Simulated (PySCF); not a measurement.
# C6H5Cl: runs on many settings

Aim: see how C6H5Cl (`C#C/C=C(\Cl)C=C`) answers to the choice of functional, basis, grid and SCF options.

Computed with PySCF 2.14.0, with density-fitted response routines of our own, on a single molecule, in the gas phase or a continuum. Atoms are numbered from 0 throughout.

### 1 The molecule as given

12 atoms, charge 0, multiplicity 1; geometry from: GFN2-xTB.

Bonds of the start (Å): C0–C1 1.20, C1–C2 1.40, C2–C3 1.35, C3–Cl4 1.73, C3–C5 1.44, C5–C6 1.33, C0–H7 1.05, C2–H8 1.08, C5–H9 1.08, C6–H10 1.08, C6–H11 1.08.

### 2 TDDFT and polarisability: WP04/def2-SVPD

Job settings and geometry (Å):

```
{"job": {"kind": "uv", "xc": "WP04", "basis": "def2-SVPD", "nstates": 12, "ntriplets": 5, "tda": true, "scf": {"level_shift": 0.3}}, "charge": 0, "multiplicity": 1}
C      3.285755    -0.895696     0.112511
C      2.256410    -0.274059     0.113845
C      1.056981     0.451935     0.116227
C     -0.160177    -0.096583    -0.055302
Cl    -0.289544    -1.807635    -0.295405
C     -1.382169     0.674013    -0.050197
C     -2.605668     0.181111    -0.213847
H      4.185307    -1.435349     0.111207
H      1.141222     1.520281     0.265287
H     -1.237372     1.735339     0.105237
H     -2.776056    -0.870200    -0.369415
H     -3.473491     0.816159    -0.198440
```

Method: TDA WP04/def2-SVPD, vertical, gas phase, core orbitals frozen in the response.

Started as:

```console
OMP_NUM_THREADS=1 python probes_run.py task.json out
```

The driver reads the jobs from task.json and runs them one after another.

Standard output:

```text
final grid: 105856 points
cycle   1  E = -701.2706278671  dE =  8.629e-01  |g| = 4.866e-01  |ddm| = 1.275e+01
cycle   2  E = -701.3111079252  dE = -4.048e-02  |g| = 3.736e-01  |ddm| = 2.491e+00
cycle   3  E = -701.3426754943  dE = -3.157e-02  |g| = 7.938e-02  |ddm| = 1.356e+00
cycle   4  E = -701.3443490344  dE = -1.674e-03  |g| = 2.893e-02  |ddm| = 3.362e-01
cycle   5  E = -701.3445822331  dE = -2.332e-04  |g| = 8.620e-03  |ddm| = 1.442e-01
cycle   6  E = -701.3446061004  dE = -2.387e-05  |g| = 3.105e-03  |ddm| = 3.232e-02
cycle   7  E = -701.3446094010  dE = -3.301e-06  |g| = 1.553e-03  |ddm| = 1.511e-02
cycle   8  E = -701.3446103174  dE = -9.164e-07  |g| = 5.110e-04  |ddm| = 6.168e-03
cycle   9  E = -701.3446104698  dE = -1.524e-07  |g| = 1.736e-04  |ddm| = 2.492e-03
cycle  10  E = -701.3446105040  dE = -3.428e-08  |g| = 8.704e-05  |ddm| = 1.000e-03
cycle  11  E = -701.3446105140  dE = -9.943e-09  |g| = 4.880e-05  |ddm| = 3.911e-04
cycle  12  E = -701.3446105173  dE = -3.338e-09  |g| = 2.893e-05  |ddm| = 1.952e-04
cycle  13  E = -701.3446105184  dE = -1.124e-09  |g| = 1.699e-05  |ddm| = 9.924e-05
cycle  14  E = -701.3446105188  dE = -3.720e-10  |g| = 1.292e-05  |ddm| = 5.766e-05
level shift removed, Fock matrix diagonalised once more
converged SCF energy = -701.3446105188

Static polarisability (au): isotropic 92.493, principal 48.296 74.512 154.670

Singlet excitations
state   eV       nm        f      main configurations
  1   4.5904    270.1   0.00003   H-1->L 0.99
  2   4.9094    252.5   0.78085   H->L 0.80, H-2->L 0.09
  3   5.5987    221.5   0.00005   H-3->L 1.00
  4   5.6147    220.8   0.20347   H-2->L 0.68, H->L+3 0.17
  5   5.8586    211.6   0.00000   H->L+2 0.50, H->L+1 0.48
  6   5.8932    210.4   0.00000   H->L+1 0.51, H->L+2 0.48
  7   6.0904    203.6   0.06899   H-4->L 0.80, H->L+3 0.08
  8   6.7561    183.5   0.22480   H->L+3 0.55, H-1->L+2 0.16, H-2->L 0.12
  9   7.2360    171.3   0.01079   H->L+4 0.69, H-5->L 0.29
 10   7.2464    171.1   0.00356   H-5->L 0.70, H->L+4 0.28
 11   7.3206    169.4   0.00353   H-1->L+1 0.99
 12   7.4780    165.8   0.00000   H-1->L+3 0.97

Triplet excitations (Tamm-Dancoff, eV): 2.4966 4.2784 4.3716 5.1035 5.5202
```

Wall time 33 s (1 thread of Intel Xeon Platinum 8259CL at 2.50GHz, shared host); peak memory 0.71 GiB.

The orbitals next to the gap, with their largest atomic shares:

| orbital | eV | atoms |
| --- | --- | --- |
| HOMO−3 | -10.12 | Cl4 78 %, C3 7 % |
| HOMO−2 | -9.63 | C5 28 %, Cl4 26 %, C6 22 % |
| HOMO−1 | -9.17 | C0 42 %, C1 41 %, C2 5 % |
| HOMO | -7.85 | C0 18 %, C2 17 %, C3 15 % |
| LUMO | -3.88 | C6 20 %, C2 19 %, C3 18 % |
| LUMO+1 | -1.35 | Cl4 49 %, C3 26 %, H8 6 % |
| LUMO+2 | -1.20 | C0 34 %, C1 31 %, C2 10 % |

With each of the 12 states as a Gaussian band of 0.4 eV half-width at 1/e, the curve within the window shown has maxima at 252 nm (ε 32,000), 183 nm (ε 9,400) L/(mol cm). Beyond the last state computed it falls off for lack of states. The curve at chosen wavelengths:

(nm, ε (L/mol/cm)): (159, 146), (165, 800), (171, 2909), (177, 6972), (183, 9432), (189, 7740), (195, 5327), (201, 5000), (207, 6426), (213, 8436), (219, 10030), (225, 11474), (231, 14548), (238, 21452), (244, 28071), (250, 31799), (256, 30742), (262, 25620), (268, 18704), (274, 12161), (280, 7149), (286, 3852), (292, 1925), (298, 902), (304, 399), (310, 169)

Ground-state properties from the same run:

| property | computed |
| --- | --- |
| dipole moment (D) | 1.35 |
| polarisability (Å³) | 13.71 |
| HOMO–LUMO gap (eV) | 3.98 |
| −ε(HOMO) (eV) | 7.85 |

### 3 Shielding tensors: PBE0/pcSseg-1

The job, as its differences from that of step 2:

```diff
@@ -1,2 +1,2 @@
-{"job": {"kind": "uv", "xc": "WP04", "basis": "def2-SVPD", "nstates": 12, "ntriplets": 5, "tda": true, "scf": {"level_shift": 0.3}}, "charge": 0, "multiplicity": 1}
+{"job": {"kind": "nmr", "xc": "PBE0", "basis": "pcSseg-1", "pop": true, "scf": {"damp": 2.0, "max_cycle": 73}}, "charge": 0, "multiplicity": 1}
 C      3.285755    -0.895696     0.112511
```

Level: GIAO PBE0/pcSseg-1 NMR shielding, non-relativistic, gas phase.

Standard output:

```text
damping 2.00 in the first 6 cycles
final grid: 105856 points
cycle   1  E = -691.2091746834  dE =  1.059e+00  |g| = 4.059e-01  |ddm| = 3.587e+00
cycle   2  E = -690.7363880390  dE =  4.728e-01  |g| = 1.384e+00  |ddm| = 1.081e+00
cycle   3  E = -679.3977184119  dE =  1.134e+01  |g| = 5.950e+00  |ddm| = 4.571e+00
cycle   4  E = -531.4544657295  dE =  1.479e+02  |g| = 1.930e+01  |ddm| = 1.903e+01
cycle   5  E = -80.3779646696  dE =  4.511e+02  |g| = 1.392e+01  |ddm| = 2.146e+02
cycle   6  E = -480.8293237703  dE = -4.005e+02  |g| = 2.507e+01  |ddm| = 2.278e+02
cycle   7  E = -93.1053457808  dE =  3.877e+02  |g| = 2.665e+01  |ddm| = 1.162e+02
cycle   8  E = -648.5601625153  dE = -5.555e+02  |g| = 1.052e+01  |ddm| = 1.169e+02
cycle   9  E = -653.7374543999  dE = -5.177e+00  |g| = 7.825e+00  |ddm| = 3.663e+01
cycle  10  E = -631.6716215398  dE =  2.207e+01  |g| = 9.378e+00  |ddm| = 7.050e+01
cycle  11  E = -680.8399989161  dE = -4.917e+01  |g| = 3.940e+00  |ddm| = 6.553e+01
cycle  12  E = -635.0701612041  dE =  4.577e+01  |g| = 1.103e+01  |ddm| = 5.487e+01
cycle  13  E = -669.7114652845  dE = -3.464e+01  |g| = 6.831e+00  |ddm| = 2.370e+01
cycle  14  E = -679.1836458977  dE = -9.472e+00  |g| = 4.765e+00  |ddm| = 4.470e+01
cycle  15  E = -686.0923865979  dE = -6.909e+00  |g| = 3.265e+00  |ddm| = 1.217e+01
cycle  16  E = -690.4128009090  dE = -4.320e+00  |g| = 1.562e+00  |ddm| = 8.076e+00
cycle  17  E = -690.0177473715  dE =  3.951e-01  |g| = 1.674e+00  |ddm| = 2.738e+00
cycle  18  E = -691.1933816286  dE = -1.176e+00  |g| = 4.569e-01  |ddm| = 2.775e+00
cycle  19  E = -691.1946518655  dE = -1.270e-03  |g| = 4.231e-01  |ddm| = 7.918e-01
cycle  20  E = -691.2511275960  dE = -5.648e-02  |g| = 8.607e-02  |ddm| = 5.248e-01
cycle  21  E = -691.2526356370  dE = -1.508e-03  |g| = 3.408e-02  |ddm| = 1.162e-01
cycle  22  E = -691.2528925068  dE = -2.569e-04  |g| = 1.162e-02  |ddm| = 4.484e-02
cycle  23  E = -691.2529218219  dE = -2.932e-05  |g| = 5.090e-03  |ddm| = 1.154e-02
cycle  24  E = -691.2529272600  dE = -5.438e-06  |g| = 1.919e-03  |ddm| = 5.040e-03
cycle  25  E = -691.2529281167  dE = -8.567e-07  |g| = 5.966e-04  |ddm| = 1.760e-03
cycle  26  E = -691.2529282048  dE = -8.807e-08  |g| = 2.262e-04  |ddm| = 9.255e-04
cycle  27  E = -691.2529282176  dE = -1.285e-08  |g| = 1.020e-04  |ddm| = 3.431e-04
cycle  28  E = -691.2529282205  dE = -2.842e-09  |g| = 1.387e-05  |ddm| = 1.312e-04
cycle  29  E = -691.2529282205  dE = -5.753e-11  |g| = 3.826e-06  |ddm| = 1.658e-05
converged SCF energy = -691.2529282205

GIAO shielding tensors (ppm)
atom      isotropic    diamagn.    paramagn.     s11        s22        s33       span
  0 C       85.136     258.560    -173.424     32.024     43.626    179.759    147.736
  1 C      102.636     249.342    -146.706      2.980      8.452    296.477    293.497
  2 C       71.189     256.132    -184.943    -17.659     87.850    143.377    161.036
  3 C       28.120     255.853    -227.733    -76.692     52.783    108.269    184.962
  4 Cl     734.447    1147.962    -413.515    478.602    801.869    922.869    444.267
  5 C       46.635     252.150    -205.515    -63.426     57.991    145.341    208.767
  6 C       58.029     253.239    -195.210    -48.658     52.023    170.722    219.381
  7 H       28.234      33.864      -5.629     24.630     25.136     34.937     10.307
  8 H       25.960      30.067      -4.107     22.244     26.757     28.879      6.635
  9 H       25.145      31.017      -5.872     23.117     23.953     28.363      5.246
 10 H       25.486      31.118      -5.632     22.167     23.231     31.059      8.893
 11 H       25.972      27.692      -1.720     24.082     25.031     28.803      4.721
```

Run time: 38 s. Hardware: 1 thread of Intel Xeon Platinum 8259CL at 2.50GHz, shared host; peak memory 0.76 GiB.

Despite a damping factor outside the range 0 to 1, the SCF converged in 29 cycles.

The references, computed at this level on geometries of the same kind, shield at (ppm): 1H TMS 31.72, 13C TMS 186.9, 35Cl HCl 950. Their shielding less the atom's gives the shift. The references are single molecules in the gas phase.

| atoms | environment | σ (ppm) | δ (ppm) | δ scaled to CDCl3 |
| --- | --- | --- | --- | --- |
| C3 | fully substituted alkene carbon bonded to Cl | 28.1 | 158.8 | 153.1 |
| C5 | alkene CH | 46.6 | 140.3 | 135.0 |
| C6 | terminal =CH2 carbon | 58.0 | 128.9 | 123.9 |
| C2 | alkene CH | 71.2 | 115.7 | 111.0 |
| C0 | terminal alkyne carbon | 85.1 | 101.8 | 97.4 |
| C1 | alkyne carbon | 102.6 | 84.3 | 80.4 |
| H9 | hydrogen on an alkene CH | 25.14 | 6.57 | 6.30 |
| H10 | hydrogen on a terminal =CH2 carbon | 25.49 | 6.23 | 5.98 |
| H8 | hydrogen on an alkene CH | 25.96 | 5.76 | 5.53 |
| H11 | hydrogen on a terminal =CH2 carbon | 25.97 | 5.74 | 5.52 |
| H7 | hydrogen on a terminal alkyne carbon | 28.23 | 3.48 | 3.39 |
| Cl4 | chlorine bonded to C | 734 | 215 | – |

The scaled column applies a straight-line fit of computed shieldings to shifts measured in CDCl3, with any fitted terms for Cl, Br or S neighbours (root-mean-square error 0.16 ppm for H, 1.9 ppm for C).

The run also stored atomic charges by several schemes (e):

| atoms | Mulliken | IAO | Hirshfeld | ESP fit |
| --- | --- | --- | --- | --- |
| C0 | -0.34 | -0.22 | -0.10 | -0.43 |
| C1 | 0.33 | -0.02 | -0.05 | 0.05 |
| C2 | -0.11 | -0.18 | -0.05 | -0.13 |
| C3 | -0.16 | 0.01 | 0.03 | 0.01 |
| Cl4 | -0.06 | -0.02 | 0.00 | -0.02 |
| C5 | -0.13 | -0.15 | -0.06 | -0.13 |
| C6 | -0.09 | -0.29 | -0.09 | -0.35 |

Mayer bond orders: C0–C1 2.33, C1–C2 1.13, C2–C3 1.65, C3–Cl4 1.13, C3–C5 1.08, C5–C6 1.90.

### 4 J couplings: OPBE/6-31G

The job, as its differences from that of step 3:

```diff
@@ -1,2 +1,2 @@
-{"job": {"kind": "nmr", "xc": "PBE0", "basis": "pcSseg-1", "pop": true, "scf": {"damp": 2.0, "max_cycle": 73}}, "charge": 0, "multiplicity": 1}
+{"job": {"kind": "j", "xc": "OPBE", "basis": "6-31G", "scf": {"aux": "def2-universal-jkfit", "guess": "sap"}}, "charge": 0, "multiplicity": 1}
 C      3.285755    -0.895696     0.112511
```

With the program's defaults for keys left out, this is: OPBE/6-31G indirect spin-spin coupling, non-relativistic, gas phase.

Standard output:

```text
final grid: 105856 points
cycle   1  E = -654.8684053418  dE =  2.913e+01  |g| = 5.946e+00  |ddm| = 1.343e+02
cycle   2  E = -624.5064024381  dE =  3.036e+01  |g| = 7.829e+00  |ddm| = 1.291e+02
cycle   3  E = -670.4126664252  dE = -4.591e+01  |g| = 5.862e+00  |ddm| = 4.657e+01
cycle   4  E = -681.1483436440  dE = -1.074e+01  |g| = 3.565e+00  |ddm| = 2.529e+01
cycle   5  E = -682.8662300498  dE = -1.718e+00  |g| = 3.461e+00  |ddm| = 1.501e+01
cycle   6  E = -691.2942384543  dE = -8.428e+00  |g| = 9.038e-01  |ddm| = 1.238e+01
cycle   7  E = -691.0277218099  dE =  2.665e-01  |g| = 1.309e+00  |ddm| = 2.820e+00
cycle   8  E = -691.4997987018  dE = -4.721e-01  |g| = 2.910e-01  |ddm| = 1.538e+00
cycle   9  E = -691.5147902924  dE = -1.499e-02  |g| = 2.209e-01  |ddm| = 3.769e-01
cycle  10  E = -691.5267566509  dE = -1.197e-02  |g| = 9.992e-02  |ddm| = 2.926e-01
cycle  11  E = -691.5295117729  dE = -2.755e-03  |g| = 2.594e-02  |ddm| = 1.456e-01
cycle  12  E = -691.5296376250  dE = -1.259e-04  |g| = 1.563e-02  |ddm| = 3.438e-02
cycle  13  E = -691.5296877414  dE = -5.012e-05  |g| = 8.418e-03  |ddm| = 2.293e-02
cycle  14  E = -691.5297084015  dE = -2.066e-05  |g| = 1.554e-03  |ddm| = 1.365e-02
cycle  15  E = -691.5297086140  dE = -2.125e-07  |g| = 1.201e-03  |ddm| = 3.678e-03
cycle  16  E = -691.5297091272  dE = -5.132e-07  |g| = 1.113e-04  |ddm| = 1.976e-03
cycle  17  E = -691.5297091321  dE = -4.869e-09  |g| = 1.843e-05  |ddm| = 2.814e-04
cycle  18  E = -691.5297091322  dE = -1.053e-10  |g| = 9.759e-06  |ddm| = 7.496e-05
converged SCF energy = -691.5297091322

Indirect spin-spin couplings (Hz)
  i      j    bonds     total        FC       PSO       DSO        SD
  0 C    1 C    1    176.905   173.126     3.644     0.135         -
  0 C    2 C    2      5.076     5.364    -0.156    -0.132         -
  0 C    3 C    3      7.525     8.335    -0.748    -0.062         -
  0 C    5 C    4     -1.579    -1.546     0.031    -0.064         -
  0 C    6 C    5      2.581     2.676    -0.038    -0.056         -
  0 C    7 H    1    218.714   219.118    -1.007     0.603         -
  0 C    8 H    3      6.592     6.525     0.513    -0.446         -
  0 C    9 H    5      0.417     0.532     0.118    -0.233         -
  0 C   10 H    6     -1.627    -1.488     0.056    -0.195         -
  0 C   11 H    6     -1.569    -1.428     0.073    -0.213         -
  1 C    2 C    1     91.973    94.204    -2.496     0.265         -
  1 C    3 C    2     -8.344    -8.401     0.032     0.025         -
  1 C    5 C    3      7.878     7.820     0.109    -0.051         -
  1 C    6 C    4     -1.974    -1.956     0.040    -0.057         -
  1 C    7 H    2     31.250    29.095     3.294    -1.139         -
  1 C    8 H    2     -6.926    -6.522    -0.221    -0.182         -
  1 C    9 H    4     -0.685    -0.639     0.134    -0.179         -
  1 C   10 H    5      1.617     1.733     0.080    -0.196         -
  1 C   11 H    5      2.087     2.215     0.098    -0.227         -
  2 C    3 C    1     89.674    95.704    -6.326     0.296         -
  2 C    5 C    2      1.426     1.480    -0.059     0.006         -
  2 C    6 C    3      8.613     8.152     0.540    -0.079         -
  2 C    7 H    3      6.626     7.056     0.039    -0.468         -
  2 C    8 H    1    165.346   163.784     0.501     1.062         -
  2 C    9 H    3      3.264     3.300    -0.171     0.135         -
  2 C   10 H    4     -3.439    -3.323     0.179    -0.296         -
  2 C   11 H    4     -2.703    -2.640     0.232    -0.296         -
  3 C    5 C    1     66.679    69.072    -2.696     0.304         -
  3 C    6 C    2     -5.837    -5.931     0.100    -0.006         -
  3 C    7 H    4     -5.848    -5.349    -0.228    -0.271         -
  3 C    8 H    2      3.184     4.376    -0.995    -0.198         -
  3 C    9 H    2      9.883    10.276    -0.352    -0.041         -
  3 C   10 H    3     11.215    11.225    -0.109     0.100         -
  3 C   11 H    3     14.834    15.117     0.110    -0.393         -
  5 C    6 C    1     79.176    86.341    -7.346     0.182         -
  5 C    7 H    5      1.436     1.600     0.065    -0.230         -
  5 C    8 H    3      5.750     5.746    -0.119     0.122         -
  5 C    9 H    1    154.671   153.325     0.311     1.035         -
  5 C   10 H    2     -7.502    -5.718    -1.389    -0.395         -
  5 C   11 H    2     -3.818    -2.083    -1.280    -0.456         -
  6 C    7 H    6     -1.881    -1.731     0.049    -0.198         -
  6 C    8 H    4     -2.384    -2.338     0.223    -0.269         -
  6 C    9 H    2     -5.820    -4.112    -1.230    -0.478         -
  6 C   10 H    1    159.390   158.496     0.101     0.794         -
  6 C   11 H    1    158.125   157.222     0.207     0.697         -
  7 H    8 H    4     -5.129    -4.066     0.497    -1.560         -
  7 H    9 H    6     -0.942    -0.358     0.266    -0.851         -
  7 H   10 H    7      0.490     1.012     0.166    -0.688         -
  7 H   11 H    7      0.496     1.016     0.220    -0.740         -
  8 H    9 H    4      0.180    -0.973    -0.657     1.810         -
  8 H   10 H    5      0.778     1.553     0.475    -1.250         -
  8 H   11 H    5      1.233     1.700     0.338    -0.805         -
  9 H   10 H    3     15.206    17.659     0.639    -3.091         -
  9 H   11 H    3     11.513    12.198    -0.148    -0.537         -
 10 H   11 H    2     -8.599    -6.841     1.467    -3.225         -
```

Wall time 18 s (1 thread of Intel Xeon Platinum 8259CL at 2.50GHz, shared host); peak memory 0.48 GiB.

The basis is not made for couplings: without tight functions at the nuclei these values are rough.

Beyond four bonds or across contacts, the largest of 1 Hz or more: C0–C6 2.6 Hz, C1–H11 2.1 Hz, C6–H7 -1.9 Hz, C0–H10 -1.6 Hz.

Couplings of 1 Hz or more over one to four bonds, nine at most for each number (isotopes 13C, 1H):

| pair | bonds | J (Hz) | Fermi contact (Hz) | dihedral (°) |
| --- | --- | --- | --- | --- |
| C0–H7 | 1 | 218.7 | 219.1 | – |
| C0–C1 | 1 | 176.9 | 173.1 | – |
| C2–H8 | 1 | 165.3 | 163.8 | – |
| C6–H10 | 1 | 159.4 | 158.5 | – |
| C6–H11 | 1 | 158.1 | 157.2 | – |
| C5–H9 | 1 | 154.7 | 153.3 | – |
| C1–C2 | 1 | 92.0 | 94.2 | – |
| C2–C3 | 1 | 89.7 | 95.7 | – |
| C5–C6 | 1 | 79.2 | 86.3 | – |
| C1–H7 | 2 | 31.2 | 29.1 | – |
| C3–H9 | 2 | 9.9 | 10.3 | – |
| H10–H11 | 2 | -8.6 | -6.8 | – |
| C1–C3 | 2 | -8.3 | -8.4 | – |
| C5–H10 | 2 | -7.5 | -5.7 | – |
| C1–H8 | 2 | -6.9 | -6.5 | – |
| C3–C6 | 2 | -5.8 | -5.9 | – |
| C6–H9 | 2 | -5.8 | -4.1 | – |
| C0–C2 | 2 | 5.1 | 5.4 | – |
| H9–H10 | 3 | 15.2 | 17.7 | -180 |
| C3–H11 | 3 | 14.8 | 15.1 | 180 |
| H9–H11 | 3 | 11.5 | 12.2 | 0 |
| C3–H10 | 3 | 11.2 | 11.2 | 0 |
| C2–C6 | 3 | 8.6 | 8.2 | -180 |
| C1–C5 | 3 | 7.9 | 7.8 | -180 |
| C0–C3 | 3 | 7.5 | 8.3 | – |
| C2–H7 | 3 | 6.6 | 7.1 | – |
| C0–H8 | 3 | 6.6 | 6.5 | – |
| C3–H7 | 4 | -5.8 | -5.3 | – |
| H7–H8 | 4 | -5.1 | -4.1 | – |
| C2–H10 | 4 | -3.4 | -3.3 | – |
| C2–H11 | 4 | -2.7 | -2.6 | – |
| C6–H8 | 4 | -2.4 | -2.3 | – |
| C1–C6 | 4 | -2.0 | -2.0 | – |
| C0–C5 | 4 | -1.6 | -1.5 | – |

The spin-dipole term was not solved, so all couplings lack that part.

The response was solved for the nuclei of C, H alone, so couplings that need other nuclei can be missing.

Quadrupole couplings from the field gradients of the same density:

| atom | isotope | eQq/h (MHz) | η |
| --- | --- | --- | --- |
| Cl4 | 35Cl | -71.0 | 0.13 |

Joined with the shifts from before (PBE0/pcSseg-1, scaled to CDCl3), the couplings predict the line list below for 300 MHz. Couplings to quadrupolar nuclei are left out.

1H NMR δ 6.30 (m, 1H), 5.98 (m, 1H), 5.53 (m, 1H), 5.52 (m, 1H), 3.39 (m, 1H).

[end of part 1 of 2]
